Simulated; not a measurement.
# SrZnCl4: a trial structure relaxed, part 3 of 4

Aim: relax SrZnCl4 from this start, KPrTe4 type (P4/nbm, No. 125), and see where it ends.

DFT PBE, scalar-relativistic, plane waves, PAW.

**4. Rough relaxation on the coarse mesh**

The input, input.yaml:

```yaml
crystal:
  lattice:
    - [6.3811162358, 0.0, 0.0]
    - [0.0, 6.3811162358, 0.0]
    - [0.0, 0.0, 6.8983841762]
  atoms:
    - { symbol: Sr, position: [0.0, 0.0, 0.0] }
    - { symbol: Sr, position: [0.5, 0.5, 0.0] }
    - { symbol: Zn, position: [0.0, 0.0, 0.5] }
    - { symbol: Zn, position: [0.5, 0.5, 0.5] }
    - { symbol: Cl, position: [0.3093523129, 0.8093523129, 0.2764000802] }
    - { symbol: Cl, position: [0.1906476871, 0.3093523129, 0.2764000802] }
    - { symbol: Cl, position: [0.6906476871, 0.1906476871, 0.2764000802] }
    - { symbol: Cl, position: [0.8093523129, 0.6906476871, 0.2764000802] }
    - { symbol: Cl, position: [0.3093523129, 0.1906476871, 0.7235999198] }
    - { symbol: Cl, position: [0.1906476871, 0.6906476871, 0.7235999198] }
    - { symbol: Cl, position: [0.6906476871, 0.8093523129, 0.7235999198] }
    - { symbol: Cl, position: [0.8093523129, 0.3093523129, 0.7235999198] }
basis:
  ecutwfc: 420
kpoints:
  mp_grid: { grid: [4, 4, 4] }
hamiltonian:
  xc: pbe
scf:
  occupations: { method: gaussian, width: 0.1 }
  lower_state_search: "off"
output:
  forces: true
  stress: true
  eigenvalues: true
relax:
  adjacent_minimum: "off"
  f_tol: 0.04
  max_steps: 70
  cell: { stress_tol: 0.4 }
```

Command:

```sh
> dft run input.yaml --threads 1 --pin off --max-ram 2560MiB --backend cpu --events-out ev --progress --plain --runs-dir out
```

Output:

```text
Warning: RAYON_NUM_THREADS=1 ignored (pool sized by the plan → 1); use --threads N
Engine: dft, aarch64-unknown-linux-gnu
Pseudopotentials: kind: paw
Pseudopotential: Sr, paw, valence charge 10, recommended cutoff 420 eV (normal), Sr.paw
Pseudopotential: Zn, paw, valence charge 12, recommended cutoff 420 eV (normal), Zn.paw
Pseudopotential: Cl, paw, valence charge 7, recommended cutoff 420 eV (normal), Cl.paw
Functional definition: PBE
  parameter kappa = 0.804
  parameter beta = 0.06672455060314922
  exchange = pbe_x(kappa = kappa, mu = beta*pi^2/3)
  correlation = pbe_c(beta = beta)
Crystal: 12 atoms, lattice volume = 280.893 Å³
Basis set: ecut = 420 eV, 5499 PW (Γ), exchange–correlation on 90×90×96 points (8 copies of the dense FFT grid, shifted against one another)
Bands: 62, of which v1, the nominal top of the filled ones, is band 50 counted from 1 (49 counted from 0)
Symmetry: 16 space group operations
Space group: P4/nbm (ITA 125), of the structure as read, at distance tolerance 6.5e-5 Å
k-points: 18 of 64
Non-local potential: Sr, projectors of the file, l = 0: 3, l = 1: 2, l = 2: 2
Non-local potential: Zn, projectors of the file, l = 0: 2, l = 1: 2, l = 2: 3, l = 3: 1
Non-local potential: Cl, projectors of the file, l = 0: 2, l = 1: 2, l = 2: 2
PAW form: soft (Blöchl's): semilocal exchange-correlation on the pseudo side does not see the compensation charge
PAW one-centre angular grid: Sr, 110 points (default); XC on 64 Gauss nodes
PAW one-centre angular grid: Zn, 590 points (default); XC on 64 Gauss nodes
PAW one-centre angular grid: Cl, 110 points (default); XC on 64 Gauss nodes
Initial density: superposition of atomic densities (neutral atoms: chi_scale 0, normalization atom), corrected by the library's trained network
Initial wavefunctions: pseudopotential atomic-orbital guess
Functional: x = pbe(κ = 0.804, μ = 0.2195149727645171), c = pbe(β = 0.06672455060314922)
SCF iter   1: F=—  HF=-22379.410546 eV  |F-HF|=—  |Δ(HF+E_count)|=         —  Δρ=1.34e-3  dr2=1.10e-2  ethr=1.77e-3  ⟨swp⟩=10.6  Hψ=6282  notcnv=0  defer=30
preconditioner: auto → Resta (q_TF=auto, 2.297 Å⁻¹)  ε∞=4.3  [insulator: Δε(μ)=1.555 eV  Ē_g=11.963 eV  σ=0.100 eV  W_gap=1.00  n_scr=64 (ndim 8)  ℏωp=21.7 eV  f_vac=0.036  D(μ)=0.00/eV (n_scr^D=0)  ε∞_Penn≈4.3]
SCF iter   2: F=—  HF=-22379.411377 eV  |F-HF|=—  |Δ(HF+E_count)|=   8.31e-4  Δρ=6.67e-4  dr2=2.20e-3  ethr=1.10e-5  ⟨swp⟩=2.7  Hψ=2235  notcnv=0  defer=38
SCF iter   3: F=—  HF=-22379.411252 eV  |F-HF|=—  |Δ(HF+E_count)|=   1.25e-4  Δρ=2.96e-4  dr2=2.83e-4  ethr=2.20e-6  ⟨swp⟩=2.1  Hψ=1590  notcnv=0  defer=38
SCF iter   4: F=—  HF=-22379.411193 eV  |F-HF|=—  |Δ(HF+E_count)|=   5.87e-5  Δρ=1.30e-4  dr2=4.44e-5  ethr=2.83e-7  ⟨swp⟩=2.0  Hψ=1473  notcnv=0  defer=38
SCF iter   5: F=—  HF=-22379.411227 eV  |F-HF|=—  |Δ(HF+E_count)|=   3.36e-5  Δρ=3.57e-5  dr2=4.70e-6  ethr=4.44e-8  ⟨swp⟩=2.1  Hψ=1740  notcnv=0  defer=38
SCF iter   6: F=—  HF=-22379.411231 eV  |F-HF|=—  |Δ(HF+E_count)|=   4.16e-6  Δρ=9.10e-6  dr2=4.19e-7  ethr=4.70e-9  ⟨swp⟩=2.2  Hψ=1808  notcnv=0  defer=38
SCF iter   7: F=-22379.411232 eV  HF=-22379.411232 eV  |F-HF|=2.32e-8  |Δ(HF+E_count)|=   6.45e-7  Δρ=2.72e-6  dr2=3.72e-8  ethr=1.00e-10  ⟨swp⟩=13.3  Hψ=6227  notcnv=0
SCF 1 converged in 7 iterations: F = -22379.411232 eV  dr2 = 3.72e-8
relax step   1: F+E_penalty+E_count = -22379.41123177 eV  Δ(F+E_penalty+E_count) = +0.000e0 eV  max|allowed force component| = 3.174e-2 eV/Å  Δτ_max = 0.0000 Å  P = +0.026 GPa  Ω = 280.893 Å³  (7 SCF iters, dr2 threshold 1.00e-7 eV, accepted)
Initial density: handed on by an earlier stage of this run
Initial wavefunctions: pseudopotential atomic-orbital guess (no wavefunctions were taken with the density)
iter 1 solved again at ethr=2.11e-7 eV; its pass at ethr=3.10e-3 eV (dr2=2.11e-4 eV) is discarded
SCF iter   1: F=—  HF=-22379.411209 eV  |F-HF|=—  |Δ(HF+E_count)|=         —  Δρ=2.80e-6  dr2=4.11e-8  ethr=2.11e-7  ⟨swp⟩=3.9  Hψ=9501  notcnv=0
eigensolver tolerance schedule: the retry pair's looser diagonalisation over-reported the residual by 5126.63 of it (diagonalisation noise at 0.54 of the residual, at the tolerance the schedule requests for it); recorded, not acted on — ethr = c·dr2/N_el stays at c = 1.0e-1
preconditioner: auto → Resta (q_TF=auto, 2.297 Å⁻¹)  ε∞=4.3  [insulator: Δε(μ)=1.568 eV  Ē_g=11.938 eV  σ=0.100 eV  W_gap=1.00  n_scr=64 (ndim 8)  ℏωp=21.7 eV  f_vac=0.038  D(μ)=0.00/eV (n_scr^D=0)  ε∞_Penn≈4.3]
SCF iter   2: F=—  HF=-22379.411232 eV  |F-HF|=—  |Δ(HF+E_count)|=   2.26e-5  Δρ=1.53e-6  dr2=1.37e-8  ethr=4.11e-11  ⟨swp⟩=3.9  Hψ=3216  notcnv=0
SCF iter   3: F=-22379.411232 eV  HF=-22379.411232 eV  |F-HF|=4.55e-9  |Δ(HF+E_count)|=   1.76e-8  Δρ=6.95e-7  dr2=3.19e-9  ethr=7.68e-12  ⟨swp⟩=9.1  Hψ=4982  notcnv=0
SCF 2 converged in 3 iterations: F = -22379.411232 eV  dr2 = 3.19e-9
relax step   2: F+E_penalty+E_count = -22379.41123178 eV  Δ(F+E_penalty+E_count) = -1.422e-8 eV  max|allowed force component| = 3.175e-2 eV/Å  Δτ_max = 0.0000 Å  P = +0.025 GPa  Ω = 280.893 Å³  stress off target by 2.63e-1 GPa  SCF on the basis re-selected at this cell (its energy is not comparable with the rows above)  (3 SCF iters)
basis re-selected at this cell: Δ(F+E_penalty+E_count) = -1.422e-8 eV, ΔP = -0.000 GPa vs the last step (what re-selecting the basis moved, of the pressure what is left beyond the Pulay correction that the steps carried, after the strain that the cell walked since its last selection, with what the two solves' SCF thresholds leave and, on support functions, any second-order correction that the steps lacked; it is no measure of the basis error at this ecutwfc). This SCF's stress stands 2.63e-1 GPa from its target on what of the cell is left free (relax.cell.stress_tol is 4.00e-1 GPa) and its largest allowed force component is 3.18e-2 eV/Å (relax.f_tol is 4.00e-2 eV/Å): within both
SCF converged after 3 iterations
Free energy (F): -22379.411232 eV
Harris-Foulkes:  -22379.411232 eV  (|F-HF|=4.55e-9)
Internal energy: -22379.411232 eV  (E = F + TS)
E sigma→0 (E₀):  -22379.411232 eV
Fermi energy:    5.036452 eV
--- Per-component energies (eV) ---
  E_band       = -318.292910
  E_kinetic    = 2038.723953
  E_local      = -7175.014933  (includes V_loc(G=0)·N_el)
  E_nonlocal   = 1872.744761
  E_hartree    = 2609.179487
  E_xc         = -1474.144643
  E_vxc        = -1399.342158  (∫ρ·V_xc dr)
  E_paw        = -14332.849259  (= ΣΔE_a)
  E_vpaw       = -873.762434  (= ΣTr[D̂ρ^β])
  E_aug_tail   = -0.000014  (compensation charges beyond the density's cutoff)
  E_ewald      = -5918.050583
  E_smearing   = -0.000000  (= −TS)
  E_closure    = -0.000000  (closes the sum)
  Σ components = -22379.411232   (vs F -22379.411232, Δ=0.00e0)
--- Forces (eV/Å), atoms counted from 1 ---
  atom   1  Sr     0.00000000     0.00000000    -0.00000000
  atom   2  Sr    -0.00000000     0.00000000     0.00000000
  atom   3  Zn     0.00000000     0.00000000    -0.00000000
  atom   4  Zn    -0.00000000     0.00000000     0.00000000
  atom   5  Cl    -0.00550896    -0.00550896     0.03175356
  atom   6  Cl     0.00550896    -0.00550896     0.03175356
  atom   7  Cl     0.00550896     0.00550896     0.03175356
  atom   8  Cl    -0.00550896     0.00550896     0.03175356
  atom   9  Cl    -0.00550896     0.00550896    -0.03175356
  atom  10  Cl     0.00550896     0.00550896    -0.03175356
  atom  11  Cl     0.00550896    -0.00550896    -0.03175356
  atom  12  Cl    -0.00550896    -0.00550896    -0.03175356
  max |Σ_I F_I| component: 3.47e-17 eV/Å
--- Stress (GPa, compression-positive) ---
        0.169584       0.000000       0.000000
        0.000000       0.169584       0.000000
        0.000000       0.000000      -0.262682
  P = ⅓ Tr σ = 0.0255 GPa (0.255 kbar)
--- Band table (eV; the first three rows and the last of 18) ---
  k-point 0: bands = ["-29.2759", "-29.2701", "-11.6062", "-11.4805", "-11.4805", "-11.3732", "-11.2773", "-11.2773", "-9.9379", "-9.1408", "-9.0260", "-9.0260", "-8.9699", "-8.9699", "-8.8725", "-8.6830", "-1.8696", "-1.8696", "-1.8219", "-1.8181", "-1.7389", "-1.7286", "-1.7286", "-1.7152", "-1.6997", "-1.6836", "-0.7566", "0.1843", "0.9400", "1.3029", "1.3029", "1.3034", "1.4569", "1.4569", "1.6148", "2.0493", "2.0493", "2.3355", "3.1377", "3.2027", "3.3369", "3.3369", "3.4383", "3.6431", "3.6679", "3.9176", "4.1619", "4.1619", "4.1955", "4.1955", "5.8180", "6.5727", "8.9401", "9.6499", "9.9123", "10.4781", "10.4781", "10.8335", "10.8335", "10.8969", "11.2385", "11.3663"]
  k-point 1: bands = ["-29.2759", "-29.2701", "-11.6258", "-11.4761", "-11.4761", "-11.3749", "-11.2775", "-11.2775", "-9.8169", "-9.2543", "-9.1472", "-9.1472", "-8.8567", "-8.8514", "-8.8514", "-8.6996", "-1.8653", "-1.8653", "-1.8066", "-1.7995", "-1.7391", "-1.7305", "-1.7305", "-1.7152", "-1.7017", "-1.6836", "-0.6231", "0.4059", "0.6974", "1.2039", "1.2039", "1.2760", "1.5098", "1.5561", "1.5561", "2.1271", "2.1271", "2.5537", "2.6018", "3.1929", "3.2068", "3.2068", "3.5664", "3.6410", "3.6705", "3.8665", "4.1666", "4.1666", "4.2263", "4.2263", "6.0675", "6.7630", "8.6175", "9.6990", "9.8732", "10.2848", "10.2848", "10.6296", "10.8025", "11.2105", "11.2780", "11.2780"]
  k-point 2: bands = ["-29.2759", "-29.2701", "-11.6445", "-11.4717", "-11.4717", "-11.3766", "-11.2777", "-11.2777", "-9.5688", "-9.4957", "-9.2081", "-9.2081", "-8.8365", "-8.7932", "-8.7932", "-8.7206", "-1.8609", "-1.8609", "-1.7955", "-1.7789", "-1.7389", "-1.7323", "-1.7323", "-1.7151", "-1.7041", "-1.6836", "-0.4155", "0.3875", "0.7331", "1.1359", "1.1359", "1.2878", "1.3831", "1.6402", "1.6402", "2.0569", "2.1993", "2.1993", "2.8777", "3.0574", "3.0727", "3.0727", "3.6392", "3.6727", "3.6863", "3.7682", "4.1726", "4.1726", "4.2502", "4.2502", "6.3326", "6.9613", "8.1530", "9.6238", "10.2428", "10.2772", "10.2772", "10.4046", "10.4177", "10.8949", "10.8949", "11.1839"]
  k-point 17: bands = ["-29.2729", "-29.2729", "-11.4951", "-11.4951", "-11.4947", "-11.4947", "-11.2642", "-11.2642", "-9.3613", "-9.3613", "-9.0919", "-9.0919", "-9.0465", "-9.0465", "-8.9013", "-8.9013", "-1.8564", "-1.8564", "-1.7971", "-1.7971", "-1.7227", "-1.7227", "-1.7089", "-1.7089", "-1.7002", "-1.7002", "0.3755", "0.3755", "1.4624", "1.4624", "1.5975", "1.5975", "1.6203", "1.6203", "2.3786", "2.3786", "2.5396", "2.5396", "2.5665", "2.5665", "2.7068", "2.7068", "2.7332", "2.7332", "3.1458", "3.1458", "3.6226", "3.6226", "3.7319", "3.7319", "6.7849", "6.7849", "9.3276", "9.3276", "10.5257", "10.5257", "10.9753", "10.9753", "10.9757", "10.9757", "10.9834", "10.9834"]
--- Relaxed structure (1 steps of the walk, 1 accepted, 1 SCFs on fresh bases) ---
  F+E_penalty+E_count = -22379.41123178 eV   max|allowed force component| = 3.175e-2 eV/Å   (the final SCF, on the basis selected at the relaxed cell)
  cell:  # Å, volume = 280.8929 Å³
    - [6.3811162358, 0.0, 0.0]
    - [0.0, 6.3811162358, 0.0]
    - [0.0, 0.0, 6.8983841762]
  atoms:
    - { symbol: Sr, position: [0.0, 0.0, 0.0] }
    - { symbol: Sr, position: [0.49999999999999994, 0.49999999999999994, 0.0] }
    - { symbol: Zn, position: [0.0, 0.0, 0.5] }
    - { symbol: Zn, position: [0.49999999999999994, 0.49999999999999994, 0.5] }
    - { symbol: Cl, position: [0.3093523129, 0.8093523128999999, 0.2764000802] }
    - { symbol: Cl, position: [0.19064768709999996, 0.3093523129, 0.2764000802] }
    - { symbol: Cl, position: [0.6906476870999999, 0.19064768709999996, 0.2764000802] }
    - { symbol: Cl, position: [0.8093523128999999, 0.6906476870999999, 0.2764000802] }
    - { symbol: Cl, position: [0.3093523129, 0.19064768709999996, 0.7235999197999999] }
    - { symbol: Cl, position: [0.19064768709999996, 0.6906476870999999, 0.7235999197999999] }
    - { symbol: Cl, position: [0.6906476870999999, 0.8093523128999999, 0.7235999197999999] }
    - { symbol: Cl, position: [0.8093523128999999, 0.3093523129, 0.7235999197999999] }
```

Wall time 55 s (1 thread of Arm Neoverse V1, shared host); peak memory 0.61 GiB.

The steps of the relaxation:

```
step  energy from step 1 (eV/cell)  largest force component (eV/Å)  pressure (GPa)  volume (Å³)
   1                        0.0000                          0.0317            0.03       280.89
   2                        0.0000                          0.0318            0.03       280.89
```

Step 1 is the start. Step 2 repeats the geometry before it on a plane-wave basis chosen anew for that cell, so its energy need not be comparable with the rows above.

|  | before | after | change |
| --- | --- | --- | --- |
| a (Å) | 6.381 | 6.381 | 0.0 % |
| b (Å) | 6.381 | 6.381 | 0.0 % |
| c (Å) | 6.898 | 6.898 | 0.0 % |
| volume (Å³/atom) | 23.41 | 23.41 | 0.0 % |
| shortest distance (Å) | 2.785 | 2.785 | 0.0 % |
| space group (0.01 Å) | P4/nbm | P4/nbm | same |

Forces and stress were held to the start's 16 operations: a distortion of lower symmetry was not tested.

[end of part 3 of 4]
